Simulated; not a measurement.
# Ag6Ir: one candidate of a structure search, part 2 of 4

Aim: relax a trial structure of Ag6Ir and see where it ends.

DFT PBE, scalar-relativistic, plane waves, PAW.

## Step 3: Rough relaxation on the coarse mesh

input.yaml reads:

```yaml
crystal:
  lattice:
    - [5.38887799, 0.0, 0.0]
    - [0.0, 5.38887799, 0.0]
    - [0.0, 0.0, 5.38887799]
  atoms:
    - { symbol: Ag, position: [0.20999999, 0.5, 0.5] }
    - { symbol: Ag, position: [0.5, 0.20999999, 0.5] }
    - { symbol: Ag, position: [0.79000001, 0.5, 0.5] }
    - { symbol: Ag, position: [0.5, 0.79000001, 0.5] }
    - { symbol: Ag, position: [0.5, 0.5, 0.20999999] }
    - { symbol: Ag, position: [0.5, 0.5, 0.79000001] }
    - { symbol: Ir, position: [0.0, 0.0, 0.0] }
basis:
  ecutwfc: 420
kpoints:
  mp_grid: { grid: [4, 4, 4] }
hamiltonian:
  xc: pbe
scf:
  occupations: { method: gaussian, width: 0.1 }
  lower_state_search: "off"
output:
  forces: true
  stress: true
  eigenvalues: true
relax:
  adjacent_minimum: "off"
  f_tol: 0.04
  max_steps: 70
  cell: { stress_tol: 0.4 }
```

Started as:

```console
$ dft run input.yaml --threads 1 --pin off --max-ram 2560MiB --backend cpu --events-out ev --progress --plain --runs-dir out
```

Standard output:

```text
Warning: RAYON_NUM_THREADS=1 ignored (pool sized by the plan → 1); use --threads N
Engine: dft, aarch64-unknown-linux-gnu
Pseudopotentials: kind: paw
Pseudopotential: Ag, paw, valence charge 19, recommended cutoff 420 eV (normal), Ag.paw
Pseudopotential: Ir, paw, valence charge 17, recommended cutoff 420 eV (normal), Ir.paw
Functional definition: PBE
  parameter kappa = 0.804
  parameter beta = 0.06672455060314922
  exchange = pbe_x(kappa = kappa, mu = beta*pi^2/3)
  correlation = pbe_c(beta = beta)
Crystal: 7 atoms, lattice volume = 156.493 Å³
Basis set: ecut = 420 eV, 3071 PW (Γ), exchange–correlation on 80×80×80 points (8 copies of the dense FFT grid, shifted against one another)
Bands: 79, of which v1, the nominal top of the filled ones, is band 66 counted from 1 (65 counted from 0)
Symmetry: 48 space group operations
Space group: Pm-3m (ITA 221), of the structure as read, at distance tolerance 5.4e-5 Å
k-points: 10 of 64
Non-local potential: Ag, projectors of the file, l = 0: 3, l = 1: 2, l = 2: 2, l = 3: 1
Non-local potential: Ir, projectors of the file, l = 0: 3, l = 1: 2, l = 2: 2, l = 3: 1
PAW form: soft (Blöchl's): semilocal exchange-correlation on the pseudo side does not see the compensation charge
PAW one-centre angular grid: Ag, 590 points (default); XC on 64 Gauss nodes
PAW one-centre angular grid: Ir, 590 points (default); XC on 64 Gauss nodes
Initial density: superposition of atomic densities (neutral atoms: chi_scale 0, normalization atom), corrected by the library's trained network
Initial wavefunctions: pseudopotential atomic-orbital guess
Functional: x = pbe(κ = 0.804, μ = 0.2195149727645171), c = pbe(β = 0.06672455060314922)
SCF iter   1: F=—  HF=-57451.252866 eV  |F-HF|=—  |Δ(HF+E_count)|=         —  Δρ=1.11e-2  dr2=5.21e-1  ethr=1.77e-3  ⟨swp⟩=5.6  Hψ=2934  notcnv=0  defer=5
preconditioner: auto → LDOS  [metal: Δε(μ)=0.067 eV  Ē_g=9.688 eV  σ=0.100 eV  W_gap=0.35  n_scr=56 (ndim 8)  ℏωp=25.7 eV  f_vac=0.132  D(μ)=5.56/eV (n_scr^D=32)  β→1.0]
SCF iter   2: F=—  HF=-57451.241191 eV  |F-HF|=—  |Δ(HF+E_count)|=   1.17e-2  Δρ=7.28e-3  dr2=2.19e-1  ethr=3.98e-4  ⟨swp⟩=2.0  Hψ=1343  notcnv=0  defer=70
SCF iter   3: F=—  HF=-57451.219739 eV  |F-HF|=—  |Δ(HF+E_count)|=   2.15e-2  Δρ=1.79e-3  dr2=8.83e-3  ethr=1.67e-4  ⟨swp⟩=2.0  Hψ=1159  notcnv=0  defer=70
SCF iter   4: F=—  HF=-57451.217568 eV  |F-HF|=—  |Δ(HF+E_count)|=   2.17e-3  Δρ=4.37e-4  dr2=3.68e-4  ethr=6.74e-6  ⟨swp⟩=2.0  Hψ=1244  notcnv=0  defer=51
SCF iter   5: F=—  HF=-57451.217666 eV  |F-HF|=—  |Δ(HF+E_count)|=   9.88e-5  Δρ=1.09e-4  dr2=1.90e-5  ethr=2.81e-7  ⟨swp⟩=2.0  Hψ=1093  notcnv=0  defer=51
SCF iter   6: F=—  HF=-57451.217570 eV  |F-HF|=—  |Δ(HF+E_count)|=   9.58e-5  Δρ=4.70e-5  dr2=4.28e-6  ethr=1.45e-8  ⟨swp⟩=2.0  Hψ=1097  notcnv=0  defer=51
SCF iter   7: F=—  HF=-57451.217572 eV  |F-HF|=—  |Δ(HF+E_count)|=   1.06e-6  Δρ=1.88e-5  dr2=4.37e-7  ethr=3.26e-9  ⟨swp⟩=2.0  Hψ=1097  notcnv=0  defer=51
SCF iter   8: F=-57451.217572 eV  HF=-57451.217571 eV  |F-HF|=2.29e-8  |Δ(HF+E_count)|=   4.48e-8  Δρ=4.21e-6  dr2=2.66e-8  ethr=7.63e-11  ⟨swp⟩=9.9  Hψ=3302  notcnv=0
SCF 1 converged in 8 iterations: F = -57451.217572 eV  dr2 = 2.66e-8
relax step   1: F+E_penalty+E_count = -57451.21757151 eV  Δ(F+E_penalty+E_count) = +0.000e0 eV  max|allowed force component| = 1.470e1 eV/Å  Δτ_max = 0.0000 Å  P = +68.563 GPa  Ω = 156.493 Å³  (8 SCF iters, dr2 threshold 1.00e-7 eV, accepted)
Crystal: 7 atoms, lattice volume = 180.499 Å³
Basis set: ecut = 420 eV, 3575 PW (Γ), exchange–correlation on 80×80×80 points (8 copies of the dense FFT grid, shifted against one another)
Initial density: handed on by an earlier stage of this run
Initial wavefunctions: those handed on with the density
iter 1 solved again at ethr=4.88e-4 eV; its pass at ethr=3.10e-3 eV (dr2=6.40e-1 eV) is discarded
SCF iter   1: F=—  HF=-57461.190575 eV  |F-HF|=—  |Δ(HF+E_count)|=         —  Δρ=1.57e-2  dr2=6.49e-1  ethr=4.88e-4  ⟨swp⟩=2.1  Hψ=4023  notcnv=0
preconditioner: auto → LDOS  [metal: Δε(μ)=0.019 eV  Ē_g=8.779 eV  σ=0.100 eV  W_gap=0.11  n_scr=56 (ndim 8)  ℏωp=23.9 eV  f_vac=0.151  D(μ)=12.44/eV (n_scr^D=146)  β→1.0]
SCF iter   2: F=—  HF=-57461.206146 eV  |F-HF|=—  |Δ(HF+E_count)|=   1.56e-2  Δρ=1.17e-2  dr2=3.94e-1  ethr=4.88e-4  ⟨swp⟩=2.3  Hψ=1332  notcnv=0
SCF iter   3: F=—  HF=-57461.117500 eV  |F-HF|=—  |Δ(HF+E_count)|=   8.86e-2  Δρ=2.52e-3  dr2=1.81e-2  ethr=3.01e-4  ⟨swp⟩=2.1  Hψ=1363  notcnv=0  defer=58
SCF iter   4: F=—  HF=-57461.112770 eV  |F-HF|=—  |Δ(HF+E_count)|=   4.73e-3  Δρ=3.59e-4  dr2=2.33e-4  ethr=1.38e-5  ⟨swp⟩=2.0  Hψ=1058  notcnv=0  defer=58
SCF iter   5: F=—  HF=-57461.112686 eV  |F-HF|=—  |Δ(HF+E_count)|=   8.34e-5  Δρ=3.13e-4  dr2=1.40e-4  ethr=1.78e-7  ⟨swp⟩=2.0  Hψ=1298  notcnv=0  defer=58
SCF iter   6: F=—  HF=-57461.112643 eV  |F-HF|=—  |Δ(HF+E_count)|=   4.32e-5  Δρ=4.61e-5  dr2=2.39e-6  ethr=1.07e-7  ⟨swp⟩=2.0  Hψ=1063  notcnv=0  defer=58
SCF iter   7: F=-57461.112643 eV  HF=-57461.112643 eV  |F-HF|=1.93e-7  |Δ(HF+E_count)|=   4.13e-7  Δρ=1.71e-5  dr2=2.54e-7  ethr=5.34e-10  ⟨swp⟩=8.8  Hψ=3280  notcnv=0
SCF 2 converged in 7 iterations: F = -57461.112643 eV  dr2 = 2.54e-7
relax step   2: F+E_penalty+E_count = -57461.11264262 eV  Δ(F+E_penalty+E_count) = -9.895e0 eV  max|allowed force component| = 1.110e0 eV/Å  Δτ_max = 0.0929 Å  P = +27.523 GPa  Ω = 180.499 Å³  energy of the carried Pulay correction = -1.043e-2 eV  (7 SCF iters, dr2 threshold 7.00e-7 eV, accepted)
Crystal: 7 atoms, lattice volume = 204.822 Å³
Basis set: ecut = 420 eV, 3959 PW (Γ), exchange–correlation on 80×80×80 points (8 copies of the dense FFT grid, shifted against one another)
iter 1 solved again at ethr=2.14e-4 eV; its pass at ethr=3.10e-3 eV (dr2=2.80e-1 eV) is discarded
SCF iter   1: F=—  HF=-57464.166269 eV  |F-HF|=—  |Δ(HF+E_count)|=         —  Δρ=6.47e-3  dr2=2.85e-1  ethr=2.14e-4  ⟨swp⟩=1.6  Hψ=3227  notcnv=0
preconditioner: auto → LDOS  [insulator: Δε(μ)=0.129 eV  Ē_g=8.176 eV  σ=0.100 eV  W_gap=0.57  n_scr=56 (ndim 8)  ℏωp=22.5 eV  f_vac=0.212  D(μ)=15.62/eV (n_scr^D=178)  ε∞_Penn≈8.6  β→1.0]
SCF iter   2: F=—  HF=-57464.157871 eV  |F-HF|=—  |Δ(HF+E_count)|=   8.40e-3  Δρ=5.45e-3  dr2=1.08e-1  ethr=2.14e-4  ⟨swp⟩=2.0  Hψ=1300  notcnv=0
SCF iter   3: F=—  HF=-57464.133758 eV  |F-HF|=—  |Δ(HF+E_count)|=   2.41e-2  Δρ=1.02e-3  dr2=2.92e-3  ethr=8.24e-5  ⟨swp⟩=2.0  Hψ=1343  notcnv=0  defer=7
SCF iter   4: F=—  HF=-57464.133072 eV  |F-HF|=—  |Δ(HF+E_count)|=   6.87e-4  Δρ=1.46e-4  dr2=4.13e-5  ethr=2.23e-6  ⟨swp⟩=2.0  Hψ=1240  notcnv=0  defer=7
SCF iter   5: F=—  HF=-57464.132781 eV  |F-HF|=—  |Δ(HF+E_count)|=   2.91e-4  Δρ=8.24e-5  dr2=1.75e-5  ethr=3.15e-8  ⟨swp⟩=2.0  Hψ=1249  notcnv=0  defer=7
SCF iter   6: F=—  HF=-57464.132779 eV  |F-HF|=—  |Δ(HF+E_count)|=   1.21e-6  Δρ=1.82e-5  dr2=1.36e-6  ethr=1.33e-8  ⟨swp⟩=2.0  Hψ=1069  notcnv=0  defer=7
SCF iter   7: F=-57464.132780 eV  HF=-57464.132780 eV  |F-HF|=3.16e-8  |Δ(HF+E_count)|=   5.86e-7  Δρ=5.60e-6  dr2=1.25e-7  ethr=5.34e-10  ⟨swp⟩=7.7  Hψ=2845  notcnv=0
SCF 3 converged in 7 iterations: F = -57464.132780 eV  dr2 = 1.25e-7
relax step   3: F+E_penalty+E_count = -57464.13278007 eV  Δ(F+E_penalty+E_count) = -3.020e0 eV  max|allowed force component| = 1.640e-1 eV/Å  Δτ_max = 0.0146 Å  P = +13.070 GPa  Ω = 204.822 Å³  energy of the carried Pulay correction = -1.959e-2 eV  (7 SCF iters, dr2 threshold 7.00e-7 eV, accepted)
[... 12 lines left out ...]
relax step   4: F+E_penalty+E_count = -57465.46712279 eV  Δ(F+E_penalty+E_count) = -1.334e0 eV  max|allowed force component| = 5.938e-2 eV/Å  Δτ_max = 0.0095 Å  P = +3.046 GPa  Ω = 232.553 Å³  energy of the carried Pulay correction = -2.867e-2 eV  (7 SCF iters, dr2 threshold 7.00e-7 eV, accepted)
[... 11 lines left out ...]
relax step   5: F+E_penalty+E_count = -57465.56296974 eV  Δ(F+E_penalty+E_count) = -9.585e-2 eV  max|allowed force component| = 4.640e-2 eV/Å  Δτ_max = 0.0035 Å  P = +0.109 GPa  Ω = 242.549 Å³  energy of the carried Pulay correction = -3.164e-2 eV  (6 SCF iters, dr2 threshold 7.00e-7 eV, accepted)
[... 9 lines left out ...]
relax step   6: F+E_penalty+E_count = -57465.56311723 eV  Δ(F+E_penalty+E_count) = -1.475e-4 eV  max|allowed force component| = 2.911e-2 eV/Å  Δτ_max = 0.0005 Å  P = -0.013 GPa  Ω = 242.995 Å³  energy of the carried Pulay correction = -3.177e-2 eV  (5 SCF iters, dr2 threshold 1.35e-7 eV, accepted)
[... 14 lines left out ...]
relax step   7: F+E_penalty+E_count = -57465.96271022 eV  Δ(F+E_penalty+E_count) = -3.996e-1 eV  max|allowed force component| = 3.334e-2 eV/Å  Δτ_max = 0.0000 Å  P = +3.198 GPa  Ω = 242.995 Å³  stress off target by 3.20e0 GPa  SCF on the basis re-selected at this cell (its energy is not comparable with the rows above)  (9 SCF iters)
[... 12 lines left out ...]
relax step   8: F+E_penalty+E_count = -57466.13076386 eV  Δ(F+E_penalty+E_count) = -1.681e-1 eV  max|allowed force component| = 5.924e-3 eV/Å  Δτ_max = 0.0047 Å  P = +1.605 GPa  Ω = 254.534 Å³  energy of the carried Pulay correction = -2.756e-3 eV  (6 SCF iters, dr2 threshold 7.00e-7 eV, accepted)
[... 12 lines left out ...]
relax step   9: F+E_penalty+E_count = -57466.19961073 eV  Δ(F+E_penalty+E_count) = -6.885e-2 eV  max|allowed force component| = 3.715e-2 eV/Å  Δτ_max = 0.0064 Å  P = -0.260 GPa  Ω = 273.865 Å³  energy of the carried Pulay correction = -7.367e-3 eV  (7 SCF iters, dr2 threshold 7.00e-7 eV, accepted)
iter 1 solved again at ethr=6.19e-7 eV; its pass at ethr=3.10e-3 eV (dr2=8.10e-4 eV) is discarded
SCF iter   1: F=—  HF=-57466.191667 eV  |F-HF|=—  |Δ(HF+E_count)|=         —  Δρ=3.37e-4  dr2=4.31e-5  ethr=6.19e-7  ⟨swp⟩=3.1  Hψ=4623  notcnv=0
preconditioner: auto → LDOS  [metal: Δε(μ)=0.068 eV  Ē_g=6.975 eV  σ=0.100 eV  W_gap=0.37  n_scr=80 (ndim 8)  ℏωp=19.4 eV  f_vac=0.365  D(μ)=26.73/eV (n_scr^D=340)  β→1.0]
SCF iter   2: F=—  HF=-57466.204059 eV  |F-HF|=—  |Δ(HF+E_count)|=   1.24e-2  Δρ=1.05e-4  dr2=3.42e-5  ethr=3.29e-8  ⟨swp⟩=2.9  Hψ=1499  notcnv=0
SCF iter   3: F=—  HF=-57466.204006 eV  |F-HF|=—  |Δ(HF+E_count)|=   5.28e-5  Δρ=3.17e-5  dr2=2.55e-6  ethr=2.61e-8  ⟨swp⟩=2.0  Hψ=1169  notcnv=0
SCF iter   4: F=—  HF=-57466.203900 eV  |F-HF|=—  |Δ(HF+E_count)|=   1.06e-4  Δρ=1.76e-5  dr2=1.03e-6  ethr=1.95e-9  ⟨swp⟩=2.0  Hψ=1343  notcnv=0
SCF iter   5: F=—  HF=-57466.203907 eV  |F-HF|=—  |Δ(HF+E_count)|=   6.27e-6  Δρ=1.28e-5  dr2=9.00e-7  ethr=7.89e-10  ⟨swp⟩=2.1  Hψ=1156  notcnv=0
SCF iter   6: F=—  HF=-57466.203907 eV  |F-HF|=—  |Δ(HF+E_count)|=   4.83e-7  Δρ=4.63e-6  dr2=1.18e-7  ethr=6.87e-10  ⟨swp⟩=2.0  Hψ=901  notcnv=0
SCF iter   7: F=—  HF=-57466.203907 eV  |F-HF|=—  |Δ(HF+E_count)|=   1.25e-8  Δρ=1.19e-6  dr2=8.45e-9  ethr=8.99e-11  ⟨swp⟩=1.9  Hψ=846  notcnv=0
SCF iter   8: F=-57466.203907 eV  HF=-57466.203907 eV  |F-HF|=5.92e-9  |Δ(HF+E_count)|=   3.48e-9  Δρ=3.89e-7  dr2=6.29e-10  ethr=3.42e-12  ⟨swp⟩=4.3  Hψ=2511  notcnv=0
SCF 10 converged in 8 iterations: F = -57466.203907 eV  dr2 = 6.29e-10
relax step  10: F+E_penalty+E_count = -57466.20390722 eV  Δ(F+E_penalty+E_count) = -4.296e-3 eV  max|allowed force component| = 3.735e-2 eV/Å  Δτ_max = 0.0000 Å  P = -0.287 GPa  Ω = 273.865 Å³  stress off target by 2.87e-1 GPa  SCF on the basis re-selected at this cell (its energy is not comparable with the rows above)  (8 SCF iters)
basis re-selected at this cell: Δ(F+E_penalty+E_count) = -4.296e-3 eV, ΔP = -0.026 GPa vs the last step (what re-selecting the basis moved, of the pressure what is left beyond the Pulay correction that the steps carried, after the strain that the cell walked since its last selection, with what the two solves' SCF thresholds leave and, on support functions, any second-order correction that the steps lacked; it is no measure of the basis error at this ecutwfc). This SCF's stress stands 2.87e-1 GPa from its target on what of the cell is left free (relax.cell.stress_tol is 4.00e-1 GPa) and its largest allowed force component is 3.73e-2 eV/Å (relax.f_tol is 4.00e-2 eV/Å): within both
SCF converged after 8 iterations
Free energy (F): -57466.203907 eV
Harris-Foulkes:  -57466.203907 eV  (|F-HF|=5.92e-9)
Internal energy: -57466.070192 eV  (E = F + TS)
E sigma→0 (E₀):  -57466.137049 eV
Entropy (-TS):   -0.133715 eV (-19.102 meV/atom)
Fermi energy:    4.711471 eV
--- Per-component energies (eV) ---
  E_band       = -3143.956742
  E_kinetic    = 3787.831124
  E_local      = -29272.942239  (includes V_loc(G=0)·N_el)
  E_nonlocal   = 562.784532
  E_hartree    = 13091.779280
  E_xc         = -1362.580156
  E_vxc        = -1688.554227  (∫ρ·V_xc dr)
  E_paw        = -32644.538524  (= ΣΔE_a)
  E_vpaw       = -2716.637608  (= ΣTr[D̂ρ^β])
  E_aug_tail   = 0.001905  (compensation charges beyond the density's cutoff)
  E_ewald      = -11628.406114
  E_smearing   = -0.133715  (= −TS)
  E_closure    = 0.000000  (closes the sum)
  Σ components = -57466.203907   (vs F -57466.203907, Δ=0.00e0)
--- Forces (eV/Å), atoms counted from 1 ---
  atom   1  Ag     0.03734615    -0.00000000    -0.00000000
  atom   2  Ag    -0.00000000     0.03734615     0.00000000
  atom   3  Ag    -0.03734615     0.00000000     0.00000000
  atom   4  Ag     0.00000000    -0.03734615    -0.00000000
  atom   5  Ag     0.00000000    -0.00000000     0.03734615
  atom   6  Ag    -0.00000000     0.00000000    -0.03734615
  atom   7  Ir    -0.00000000     0.00000000     0.00000000
  max |Σ_I F_I| component: 3.79e-17 eV/Å
--- Stress (GPa, compression-positive) ---
       -0.286567      -0.000000       0.000000
       -0.000000      -0.286567      -0.000000
        0.000000      -0.000000      -0.286567
  P = ⅓ Tr σ = -0.2866 GPa (-2.866 kbar)
--- Band table (eV; the first three rows and the last of 10) ---
  k-point 0: bands = ["-86.5453", "-86.5280", "-86.5280", "-86.5207", "-86.5207", "-86.5207", "-85.2869", "-50.2587", "-50.1365", "-50.1365", "-50.0674", "-50.0674", "-50.0674", "-50.0144", "-50.0144", "-50.0144", "-49.9806", "-49.9806", "-49.9806", "-49.9624", "-49.9624", "-49.9624", "-49.9338", "-49.9338", "-49.9338", "-42.2344", "-42.2344", "-42.2344", "-1.6220", "-0.1517", "-0.1517", "-0.1517", "0.2699", "0.2699", "0.2699", "0.4805", "0.4805", "0.5492", "0.5806", "0.5806", "0.5806", "0.6288", "0.6288", "0.9209", "1.3721", "1.3721", "1.3721", "1.5750", "1.5750", "1.5750", "1.7318", "1.7318", "1.7318", "1.7470", "1.7470", "2.0402", "2.5156", "2.5156", "2.5156", "4.4399", "4.5431", "4.5431", "4.6206", "4.6206", "4.6206", "5.3673", "5.3673", "5.3673", "5.5329", "5.5329", "6.9163", "9.8840", "9.8840", "9.8840", "9.9974", "9.9974", "9.9974", "10.7448", "10.7448"]
  k-point 1: bands = ["-86.5441", "-86.5309", "-86.5280", "-86.5207", "-86.5207", "-86.5189", "-85.2869", "-50.2495", "-50.1626", "-50.1365", "-50.0665", "-50.0665", "-50.0430", "-50.0182", "-50.0182", "-50.0144", "-49.9806", "-49.9776", "-49.9776", "-49.9699", "-49.9599", "-49.9599", "-49.9363", "-49.9363", "-49.9338", "-42.2344", "-42.2344", "-42.2344", "-1.4984", "-0.2846", "-0.1229", "-0.1229", "0.1505", "0.1505", "0.2828", "0.4831", "0.4942", "0.5174", "0.5547", "0.5914", "0.6710", "0.7300", "0.7300", "1.0366", "1.3017", "1.3017", "1.4311", "1.5099", "1.6899", "1.6899", "1.7069", "1.7342", "1.7342", "1.7469", "1.8033", "2.0717", "2.3344", "2.3344", "2.5156", "3.5980", "4.5742", "4.5861", "4.5861", "4.5885", "4.6234", "4.9711", "5.5139", "5.6982", "5.6982", "6.2909", "7.5310", "8.5684", "8.5684", "9.8955", "10.1680", "10.1789", "10.4393", "10.4393", "11.7407"]
  k-point 2: bands = ["-86.5426", "-86.5337", "-86.5280", "-86.5207", "-86.5207", "-86.5177", "-85.2869", "-50.2349", "-50.1883", "-50.1365", "-50.0656", "-50.0656", "-50.0215", "-50.0215", "-50.0196", "-50.0144", "-49.9822", "-49.9806", "-49.9756", "-49.9756", "-49.9559", "-49.9559", "-49.9399", "-49.9399", "-49.9338", "-42.2344", "-42.2344", "-42.2344", "-1.3361", "-0.4581", "-0.0693", "-0.0693", "0.0410", "0.0410", "0.2991", "0.4837", "0.4873", "0.5170", "0.5275", "0.5535", "0.7092", "0.8619", "0.8619", "1.1840", "1.2316", "1.2316", "1.4456", "1.5166", "1.6389", "1.7363", "1.7363", "1.7469", "1.8947", "1.8947", "1.9222", "2.0537", "2.0537", "2.0982", "2.5156", "2.9184", "4.5642", "4.5642", "4.6071", "4.6261", "4.6402", "5.1147", "5.4930", "5.9338", "6.1312", "6.1312", "7.7776", "7.7776", "8.9774", "9.8467", "9.9075", "9.9718", "10.7623", "10.7623", "11.6999"]
  k-point 9: bands = ["-86.5337", "-86.5337", "-86.5337", "-86.5323", "-86.5149", "-86.5149", "-85.2869", "-50.1876", "-50.1876", "-50.1876", "-50.1191", "-50.0275", "-50.0275", "-50.0275", "-49.9952", "-49.9952", "-49.9698", "-49.9698", "-49.9698", "-49.9674", "-49.9674", "-49.9674", "-49.9470", "-49.9470", "-49.9470", "-42.2344", "-42.2344", "-42.2344", "-0.2946", "-0.2946", "-0.2946", "-0.2628", "-0.1774", "-0.1774", "-0.1774", "0.3593", "0.7382", "0.7382", "0.7664", "0.7664", "0.7664", "0.8060", "0.8060", "0.8060", "1.3805", "1.3805", "1.3805", "1.3982", "1.3982", "1.3982", "1.5764", "1.5764", "1.6027", "2.2031", "2.2092", "2.2092", "2.2092", "2.3460", "2.3460", "3.8136", "3.8136", "3.8136", "4.5714", "4.6540", "4.6540", "4.7996", "4.7996", "4.7996", "6.3769", "6.3769", "6.3769", "10.2568", "10.2568", "10.2568", "11.4048", "11.4048", "11.4048", "12.4331", "12.4331"]
--- Relaxed structure (8 steps of the walk, 8 accepted, 2 SCFs on fresh bases) ---
  F+E_penalty+E_count = -57466.20390722 eV   max|allowed force component| = 3.735e-2 eV/Å   (the final SCF, on the basis selected at the relaxed cell)
  cell:  # Å, volume = 273.8649 Å³
    - [6.493997828680475, -1.0913603018194335e-33, -5.649394503535892e-33]
    - [2.8246972517679455e-33, 6.4939978286804765, 5.135813185032629e-34]
    - [-5.649394503535892e-33, -5.135813185032629e-34, 6.4939978286804765]
  atoms:
    - { symbol: Ag, position: [0.20003988230521186, 0.5, 0.5] }
    - { symbol: Ag, position: [0.5, 0.20003988230521186, 0.5] }
    - { symbol: Ag, position: [0.7999601176947881, 0.5, 0.5] }
    - { symbol: Ag, position: [0.5, 0.7999601176947881, 0.5] }
    - { symbol: Ag, position: [0.5, 0.5, 0.20003988230521186] }
    - { symbol: Ag, position: [0.5, 0.5, 0.7999601176947881] }
    - { symbol: Ir, position: [-4.0238512525145973e-20, 1.6612757313953306e-18, 1.552056911684219e-18] }
```

Run time: 1.8 min. Hardware: 1 thread of Arm Neoverse V1, shared host; peak memory 0.56 GiB.

The steps of the relaxation:

```csv
step,E - E(step 1) (eV/cell),largest force component (eV/Å),pressure (GPa),volume (Å³)
1,0.0000,14.7015,68.56,156.49
2,-9.8951,1.1102,27.52,180.50
3,-12.9152,0.1640,13.07,204.82
4,-14.2496,0.0594,3.05,232.55
5,-14.3454,0.0464,0.11,242.55
6,-14.3455,0.0291,-0.01,243.00
7,-14.7451,0.0333,3.20,243.00
8,-14.9132,0.0059,1.60,254.53
9,-14.9820,0.0372,-0.26,273.86
10,-14.9863,0.0373,-0.29,273.86
```

Step 1 is the start. Steps 7, 10 each repeat the geometry before them on a plane-wave basis chosen anew, so the energy can jump there without any move.

|  | before | after | change |
| --- | --- | --- | --- |
| a (Å) | 5.389 | 6.494 | +20.5 % |
| b (Å) | 5.389 | 6.494 | +20.5 % |
| c (Å) | 5.389 | 6.494 | +20.5 % |
| volume (Å³/atom) | 22.36 | 39.12 | +75.0 % |
| shortest distance (Å) | 2.210 | 2.598 | +17.6 % |
| space group (0.01 Å) | Pm-3m | Pm-3m | same |

The run keeps the 48 symmetry operations of the start, so it could not have lowered the symmetry.

(Part 2 of 4 ends here.)
